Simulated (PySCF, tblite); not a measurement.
# CH₁₀Ge₂OSi₂: geometry, infrared bands and NMR shifts

Aim: predict the infrared bands and NMR shifts of CH₁₀Ge₂OSi₂ (`[SiH3][Ge@@H]1[CH2][O][GeH2][SiH2]1`).

Programs: tblite 0.8.0 and PySCF 2.14.0, with density-fitted response routines of our own. Each step states its level of theory. These are calculated values for one molecule in the gas phase, unless marked as measured. Atoms count from 0, in the outputs and in this text.

## (1) The molecule as given

16 atoms, charge 0, multiplicity 1; geometry from: force field or distance geometry start.

Bonds of the start (Å): Si0–Ge1 2.31, Ge1–C2 1.95, C2–O3 1.43, O3–Ge4 1.82, Ge4–Si5 2.27, Si5–Ge1 2.27, Si0–H6 1.47, Si0–H7 1.47, Si0–H8 1.47, Ge1–H9 1.56, C2–H10 1.11, C2–H11 1.10, Ge4–H12 1.55, Ge4–H13 1.55, Si5–H14 1.48, Si5–H15 1.48.

## (2) Geometry optimisation with GFN2-xTB

What the job is given:

```
{"job": {"kind": "relax", "xc": "GFN2-xTB", "basis": "xTB"}, "charge": 0, "multiplicity": 1}
Si     2.244700     1.207100    -0.358900
Ge     0.898800    -0.518300     0.382900
C     -0.123000    -1.267000    -1.096200
O     -1.128400    -0.357500    -1.553600
Ge    -2.242800    -0.013200    -0.158100
Si    -0.835200     0.308800     1.592800
H      2.886400     1.861700     0.786700
H      1.404600     2.193100    -1.062800
H      3.262700     0.676700    -1.271700
H      1.701100    -1.612100     1.155100
H     -0.590600    -2.234200    -0.800400
H      0.562400    -1.469000    -1.935500
H     -3.164400    -1.231200     0.107200
H     -3.059700     1.270000    -0.453500
H     -0.642800     1.742900     1.906100
H     -1.181500    -0.548800     2.748500
```

The run is started by

```console
OMP_NUM_THREADS=1 python probes_run.py task.json out
```

This one command runs all jobs of the session in turn.

What it wrote:

```text
step      E/eV     max force
  0    -506.47273    1.713
  1    -506.58302    0.947
  2    -506.66960    0.652
  3    -506.71813    0.662
  4    -506.81937    0.906
  5    -506.88508    0.926
  6    -506.92717    0.727
  7    -506.96567    0.431
  8    -506.98940    0.360
  9    -507.00385    0.360
 10    -507.01611    0.276
 11    -507.02288    0.234
 12    -507.02872    0.251
 13    -507.03507    0.245
 14    -507.04037    0.200
 15    -507.04401    0.169
 16    -507.04638    0.123
 17    -507.04799    0.109
 18    -507.04953    0.137
 19    -507.05115    0.135
 20    -507.05267    0.125
 21    -507.05397    0.108
 22    -507.05507    0.075
 23    -507.05616    0.099
 24    -507.05749    0.115
 25    -507.05928    0.158
 26    -507.06146    0.165
 27    -507.06372    0.114
 28    -507.06564    0.123
 29    -507.06722    0.158
 30    -507.06880    0.153
 31    -507.07043    0.104
 32    -507.07190    0.107
 33    -507.07309    0.079
 34    -507.07401    0.100
 35    -507.07492    0.107
 36    -507.07590    0.097
 37    -507.07670    0.075
 38    -507.07725    0.058
 39    -507.07775    0.062
 40    -507.07836    0.093
 41    -507.07904    0.109
 42    -507.07966    0.082
 43    -507.08008    0.039
 44    -507.08039    0.053
 45    -507.08074    0.063
 46    -507.08118    0.054
 47    -507.08157    0.037
 48    -507.08181    0.028
 49    -507.08193    0.022
 50    -507.08200    0.023
 51    -507.08210    0.023
 52    -507.08225    0.033
 53    -507.08246    0.034
 54    -507.08267    0.029
 55    -507.08281    0.025
 56    -507.08292    0.024
 57    -507.08305    0.031
 58    -507.08323    0.039
 59    -507.08346    0.038
 60    -507.08371    0.038
 61    -507.08391    0.037
 62    -507.08407    0.031
 63    -507.08420    0.025
 64    -507.08430    0.020
 65    -507.08436    0.021
 66    -507.08442    0.020
 67    -507.08451    0.026
 68    -507.08465    0.039
 69    -507.08483    0.044
 70    -507.08499    0.037
 71    -507.08508    0.026
 72    -507.08514    0.019
 73    -507.08518    0.018
 74    -507.08523    0.020
 75    -507.08529    0.026
 76    -507.08537    0.031
 77    -507.08546    0.032
 78    -507.08557    0.029
 79    -507.08568    0.032
 80    -507.08576    0.023
 81    -507.08584    0.025
 82    -507.08592    0.023
 83    -507.08600    0.022
 84    -507.08606    0.022
 85    -507.08611    0.015
 86    -507.08615    0.021
 87    -507.08620    0.023
 88    -507.08626    0.023
 89    -507.08631    0.020
 90    -507.08635    0.012
 91    -507.08637    0.010
 92    -507.08639    0.011
 93    -507.08642    0.019
 94    -507.08647    0.027
 95    -507.08654    0.028
 96    -507.08660    0.021
 97    -507.08664    0.014
 98    -507.08667    0.016
 99    -507.08672    0.024
100    -507.08680    0.030
101    -507.08690    0.035
102    -507.08699    0.025
103    -507.08703    0.016
104    -507.08706    0.016
105    -507.08709    0.021
106    -507.08716    0.036
107    -507.08730    0.052
108    -507.08752    0.058
109    -507.08773    0.042
110    -507.08788    0.022
111    -507.08795    0.026
112    -507.08800    0.032
113    -507.08809    0.031
114    -507.08819    0.026
115    -507.08829    0.027
116    -507.08835    0.032
117    -507.08840    0.032
118    -507.08844    0.023
119    -507.08849    0.012
120    -507.08852    0.014
121    -507.08856    0.016
122    -507.08859    0.015
123    -507.08862    0.014
124    -507.08865    0.010
125    -507.08868    0.011
126    -507.08869    0.010
```

Hardware: 1 thread of Arm Neoverse N1, shared host.

Along the way: (not every step is listed)

| step | energy from step 0 (eV) | largest force (eV/Å) |
| --- | --- | --- |
| 0 | 0.0000 | 1.7128 |
| 1 | -0.1103 | 0.9470 |
| 2 | -0.1969 | 0.6523 |
| 3 | -0.2454 | 0.6622 |
| 4 | -0.3466 | 0.9058 |
| 5 | -0.4124 | 0.9258 |
| 6 | -0.4544 | 0.7267 |
| 7 | -0.4929 | 0.4314 |
| 8 | -0.5167 | 0.3595 |
| 19 | -0.5784 | 0.1354 |
| 30 | -0.5961 | 0.1532 |
| 41 | -0.6063 | 0.1089 |
| 52 | -0.6095 | 0.0328 |
| 63 | -0.6115 | 0.0253 |
| 74 | -0.6125 | 0.0202 |
| 85 | -0.6134 | 0.0154 |
| 96 | -0.6139 | 0.0214 |
| 107 | -0.6146 | 0.0519 |
| 118 | -0.6157 | 0.0232 |
| 121 | -0.6158 | 0.0157 |
| 122 | -0.6159 | 0.0154 |
| 123 | -0.6159 | 0.0139 |
| 124 | -0.6159 | 0.0099 |
| 125 | -0.6159 | 0.0108 |
| 126 | -0.6160 | 0.0099 |

Distances of close pairs at the start and the end, largest changes first:

| bond | before (Å) | after (Å) | change (Å) |
| --- | --- | --- | --- |
| Ge1–Si5 | 2.270 | 2.363 | +0.093 |
| Ge4–Si5 | 2.270 | 2.358 | +0.088 |
| Ge1–C2 | 1.947 | 2.027 | +0.080 |
| Si0–Ge1 | 2.311 | 2.362 | +0.051 |
| Ge4–H13 | 1.550 | 1.512 | -0.037 |
| O3–Ge4 | 1.819 | 1.786 | -0.033 |
| Ge1–H9 | 1.561 | 1.532 | -0.029 |
| C2–O3 | 1.431 | 1.409 | -0.022 |

The next job starts from the end point, and lists it.

## (3) Vibrational analysis with GFN2-xTB

What the job is given:

```
{"job": {"kind": "ir", "xc": "GFN2-xTB", "basis": "xTB"}, "charge": 0, "multiplicity": 1}
Si     2.539697     1.175213    -0.411809
Ge     0.926199    -0.331493     0.426917
C     -0.132673    -1.123584    -1.109898
O     -1.376630    -0.494042    -1.313083
Ge    -2.506726    -0.112431     0.015823
Si    -0.938655     0.322973     1.722059
H      3.287576     1.803772     0.679242
H      1.874676     2.231962    -1.176756
H      3.493817     0.493935    -1.290074
H      1.611240    -1.554939     1.043935
H     -0.272918    -2.200993    -0.951868
H      0.426649    -1.015690    -2.046556
H     -3.417016    -1.341521     0.134237
H     -3.342501     0.893139    -0.744062
H     -0.953623     1.740668     2.096139
H     -1.226713    -0.478026     2.914344
```

What it wrote:

```text
mode    cm-1     km/mol
  1      24.4      0.06
  2      28.8      0.24
  3      71.2      1.21
  4      91.3      2.88
  5     133.3      1.42
  6     165.7      1.05
  7     288.6     36.27
  8     316.5     11.84
  9     321.4      9.84
 10     348.5      7.08
 11     372.9      8.52
 12     379.1      3.61
 13     442.3     20.97
 14     444.6     75.01
 15     459.6      8.23
 16     510.4     83.44
 17     526.5    580.44
 18     535.8     15.31
 19     606.4     69.25
 20     612.8     87.00
 21     644.4    164.68
 22     679.8    215.33
 23     753.4    396.74
 24     768.3    218.06
 25     783.0    200.40
 26     785.4    127.65
 27     790.2    221.69
 28     846.0    241.18
 29    1024.3    150.33
 30    1202.1      9.87
 31    1249.7     25.77
 32    1475.2      0.42
 33    1734.3    582.07
 34    1774.5    492.31
 35    1901.9    525.86
 36    2212.3    153.25
 37    2226.0    319.88
 38    2235.8    163.94
 39    2243.1    366.05
 40    2247.1    396.81
 41    2844.7     64.27
 42    2890.7     49.67
```

Which atoms move in the most intense modes:

| cm⁻¹ | km/mol | atoms |
| --- | --- | --- |
| 526 | 580.4 | H15 57 %, H9 11 % |
| 753 | 396.7 | H11 17 %, H10 16 %, C2 13 %, H7 13 % |
| 1734 | 582.1 | H12 94 % |
| 1774 | 492.3 | H9 98 % |
| 1902 | 525.9 | H13 94 % |
| 2226 | 319.9 | H15 79 %, H14 14 % |
| 2243 | 366.1 | H6 76 %, H8 17 % |
| 2247 | 396.8 | H7 86 % |

## (4) Nuclear shieldings: PBE0/pcSseg-1

The job, as its differences from that of step 3:

```diff
@@ -1,2 +1,2 @@
-{"job": {"kind": "ir", "xc": "GFN2-xTB", "basis": "xTB"}, "charge": 0, "multiplicity": 1}
+{"job": {"kind": "nmr", "xc": "PBE0", "basis": "pcSseg-1"}, "charge": 0, "multiplicity": 1}
 Si     2.539697     1.175213    -0.411809
```

Method: GIAO PBE0/pcSseg-1 NMR shielding, non-relativistic, gas phase.

What it wrote:

```text
coarse grid: 62736 points
cycle   1  E = -4850.8000569048  dE = -9.478e-01  |g| = 1.365e+00  |ddm| = 3.879e+00
cycle   2  E = -4850.3112654457  dE =  4.888e-01  |g| = 2.007e+00  |ddm| = 2.473e+00
cycle   3  E = -4850.9214830636  dE = -6.102e-01  |g| = 5.006e-01  |ddm| = 2.216e+00
cycle   4  E = -4850.9676651617  dE = -4.618e-02  |g| = 9.442e-02  |ddm| = 4.368e-01
cycle   5  E = -4850.9685176304  dE = -8.525e-04  |g| = 2.092e-02  |ddm| = 8.547e-02
cycle   6  E = -4850.9685938367  dE = -7.621e-05  |g| = 6.250e-03  |ddm| = 3.042e-02
cycle   7  E = -4850.9686040636  dE = -1.023e-05  |g| = 1.640e-03  |ddm| = 8.017e-03
cycle   8  E = -4850.9686046332  dE = -5.696e-07  |g| = 4.078e-04  |ddm| = 2.216e-03
final grid: 126064 points
cycle   9  E = -4850.9686001777  dE = -3.044e-08  |g| = 5.252e-04  |ddm| = 2.380e-03
cycle  10  E = -4850.9686001121  dE =  6.561e-08  |g| = 7.255e-04  |ddm| = 1.512e-03
cycle  11  E = -4850.9686002529  dE = -1.408e-07  |g| = 7.192e-05  |ddm| = 8.572e-04
cycle  12  E = -4850.9686002539  dE = -1.006e-09  |g| = 1.962e-05  |ddm| = 7.652e-05
cycle  13  E = -4850.9686002539  dE = -6.003e-11  |g| = 3.701e-06  |ddm| = 1.841e-05
converged SCF energy = -4850.9686002539

GIAO shielding tensors (ppm)
atom      isotropic    diamagn.    paramagn.     s11        s22        s33       span
  0 Si     454.791     879.883    -425.092    436.903    454.510    472.959     36.056
  1 Ge    1599.075    2760.635   -1161.559   1478.974   1603.702   1714.550    235.576
  2 C      122.091     246.023    -123.932     73.173    111.827    181.275    108.102
  3 O      309.070     403.804     -94.734    199.079    313.243    414.886    215.807
  4 Ge    1347.376    2757.959   -1410.583   1105.503   1288.358   1648.265    542.762
  5 Si     464.039     880.793    -416.754    451.046    457.730    483.341     32.296
  6 H       27.937      28.002      -0.065     23.474     25.676     34.659     11.184
  7 H       28.024      28.534      -0.510     23.729     26.511     33.831     10.103
  8 H       27.904      28.305      -0.401     23.791     25.390     34.531     10.740
  9 H       27.654      30.815      -3.161     21.058     21.655     40.250     19.192
 10 H       27.766      30.843      -3.077     20.445     27.510     35.343     14.898
 11 H       26.889      30.777      -3.888     20.452     27.712     32.502     12.050
 12 H       26.205      28.789      -2.584     19.255     21.201     38.160     18.905
 13 H       26.143      29.138      -2.994     18.802     21.644     37.984     19.183
 14 H       28.365      28.163       0.202     23.970     25.243     35.882     11.912
 15 H       28.193      28.142       0.051     23.778     24.718     36.082     12.304
```

Run time: 1.7 min. Hardware: 1 thread of Arm Neoverse N1, shared host; peak memory 1.1 GiB.

The references, computed at this level on geometries of the same kind, shield at (ppm): ¹H TMS 31.72, ¹³C TMS 186.9, ²⁹Si TMS 349.2, ¹⁷O H2O 336.1, ⁷³Ge GeMe4 1331. Their shielding less the atom's gives the shift. The references are single molecules in the gas phase, so shifts against H2O, NH3, PH3, H3PO4 or CFCl3 are not on the usual liquid scales and can be off by tens of ppm. Atoms listed in one row are averaged.

| atoms | environment | σ (ppm) | δ (ppm) |
| --- | --- | --- | --- |
| C2 | sp3 CH2 bonded to Ge and O | 122.1 | 64.8 |
| H13 | hydrogen on a germanium bonded to O, Si, in a 5-membered ring | 26.14 | 5.57 |
| H12 | hydrogen on a germanium bonded to O, Si, in a 5-membered ring | 26.20 | 5.51 |
| H11 | hydrogen on an sp3 CH2 bonded to Ge and O | 26.89 | 4.83 |
| H9 | hydrogen on a germanium bonded to C, 2 Si, in a 5-membered ring | 27.65 | 4.06 |
| H10 | hydrogen on an sp3 CH2 bonded to Ge and O | 27.77 | 3.95 |
| H6, H7, H8 | hydrogen on a silicon bonded to Ge | 27.95 | 3.76 |
| H15 | hydrogen on a silicon bonded to 2 Ge, in a 5-membered ring | 28.19 | 3.52 |
| H14 | hydrogen on a silicon bonded to 2 Ge, in a 5-membered ring | 28.36 | 3.35 |
| Si0 | silicon bonded to Ge, 3 H | 454.8 | -105.6 |
| Si5 | silicon bonded to 2 Ge, 2 H, in a 5-membered ring | 464.0 | -114.9 |
| Ge4 | germanium bonded to O, Si, 2 H, in a 5-membered ring | 1347 | -16 |
| Ge1 | germanium bonded to C, 2 Si, H, in a 5-membered ring | 1599 | -268 |
| O3 | oxygen bonded to C, Ge, in a 5-membered ring | 309.1 | 27.0 |

The run also stored atomic charges by several schemes (e):

| atoms | Mulliken | IAO | Hirshfeld | ESP fit |
| --- | --- | --- | --- | --- |
| Si0 | 0.41 | 0.33 | 0.22 | 0.24 |
| Ge1 | -0.36 | 0.18 | 0.16 | 0.09 |
| C2 | -0.08 | -0.26 | -0.08 | 0.00 |
| O3 | -0.70 | -0.61 | -0.25 | -0.41 |
| Ge4 | 0.31 | 0.58 | 0.30 | 0.32 |
| Si5 | 0.38 | 0.17 | 0.15 | 0.11 |

Mayer bond orders: Si0–Ge1 0.89, Ge1–C2 0.92, C2–O3 0.91, O3–Ge4 0.80, Ge4–Si5 0.86, Si5–Ge1 0.89.

Ring of atoms Ge1, C2, O3, Ge4, Si5: NICS(0) -5.7, NICS(1) -3.9, NICS(1)zz -2.6 ppm (means of both faces).

Orbitals, density, ELF and potential are computed afterwards from the orbital file.

Frontier orbitals at PBE0/pcSseg-1, with the share of their density that lies nearest to each atom:

| orbital | energy (eV) | lies on |
| --- | --- | --- |
| HOMO | -6.99 | O3 42 %; Ge1 14 %; C2 13 % |
| LUMO | -0.99 | Ge1, Ge4 about 16 % each; Si5 15 %; H13 9 % |

ELF in a plane through or near 5 of the atoms.

Values, 10 rows by 14 columns:
```
0.00 0.00 0.00 0.00 0.00 0.00 0.00 0.00 0.00 0.00 0.00 0.00 0.00 0.00
0.00 0.00 0.00 0.00 0.00 0.00 0.00 0.35 0.31 0.01 0.00 0.00 0.00 0.00
0.00 0.00 0.02 0.15 0.01 0.00 0.10 1.00 0.99 0.27 0.01 0.00 0.00 0.00
0.00 0.01 0.99 1.00 0.73 0.04 0.11 0.77 0.47 0.49 0.18 0.01 0.00 0.00
0.00 0.01 0.66 0.85 0.12 0.76 0.42 0.50 0.75 0.47 0.26 0.16 0.03 0.00
0.00 0.02 0.66 0.51 0.42 0.78 0.35 0.05 0.26 0.50 0.22 0.91 0.50 0.00
0.00 0.04 0.99 1.00 0.45 0.03 0.35 0.44 0.14 0.76 0.17 0.75 0.21 0.00
0.00 0.00 0.04 0.13 0.01 0.20 1.00 0.38 0.30 0.44 0.00 0.00 0.00 0.00
0.00 0.00 0.00 0.00 0.00 0.00 0.31 0.05 0.00 0.00 0.00 0.00 0.00 0.00
0.00 0.00 0.00 0.00 0.00 0.00 0.00 0.00 0.00 0.00 0.00 0.00 0.00 0.00
```
The map spans 12.5 Å across and 10.6 Å up, centred on the molecule. Atoms in the plane (x, y in Å): Si0 (-2.8, 0.2), O3 (1.3, -1.4), Ge4 (2.4, 0.0), H6 (-3.5, 1.5), H14 (0.8, 2.7).

On the surface of density 0.002 e/bohr³ the electrostatic potential runs from -1.53 V near O3 to 1.17 V near Ge4.

## (5) What came out

| quantity | value |
| --- | --- |
| strongest single infrared mode (GFN2-xTB) | 1734 cm⁻¹, 582 km/mol |
| zero-point energy (GFN2-xTB) | 57.2 kcal/mol |
| ¹³C shifts against TMS (PBE0/pcSseg-1) | 64.8 ppm |
| ¹H shifts against TMS (PBE0/pcSseg-1, means over atoms taken as alike) | 5.57, 5.51, 4.83, 4.06, 3.95, 3.76, 3.52, 3.35 ppm |
| ²⁹Si shifts against TMS (PBE0/pcSseg-1) | -105.6, -114.9 ppm |
| ⁷³Ge shifts against GeMe4 (PBE0/pcSseg-1) | -16, -268 ppm |
| ¹⁷O shifts against H2O (PBE0/pcSseg-1) | 27.0 ppm |
| surface potential, least and greatest | -1.53 V and 1.17 V |

Over 126 steps the energy fell by 0.616 eV; of the close pairs, Ge1–Si5 changed most, 2.270 to 2.363 Å. No mode is imaginary among the 42: a minimum at this level. The strongest single mode, at 1734 cm⁻¹, moves mainly H12. Unscaled tight-binding wavenumbers are off by several per cent, some by more. Its intensities can rank the bands wrongly. At PBE0/pcSseg-1: The largest span, 543 ppm, is at Ge4, where the paramagnetic term is -1411 ppm. At PBE0/pcSseg-1, counted by nearest atom on the grid, the HOMO lies on O3 42 %; Ge1 14 %, the LUMO on Ge1, Ge4 about 16 % each; Si5 15 %. Spin-orbit coupling is left out, which matters for shieldings and couplings at and beside the heavy atoms.
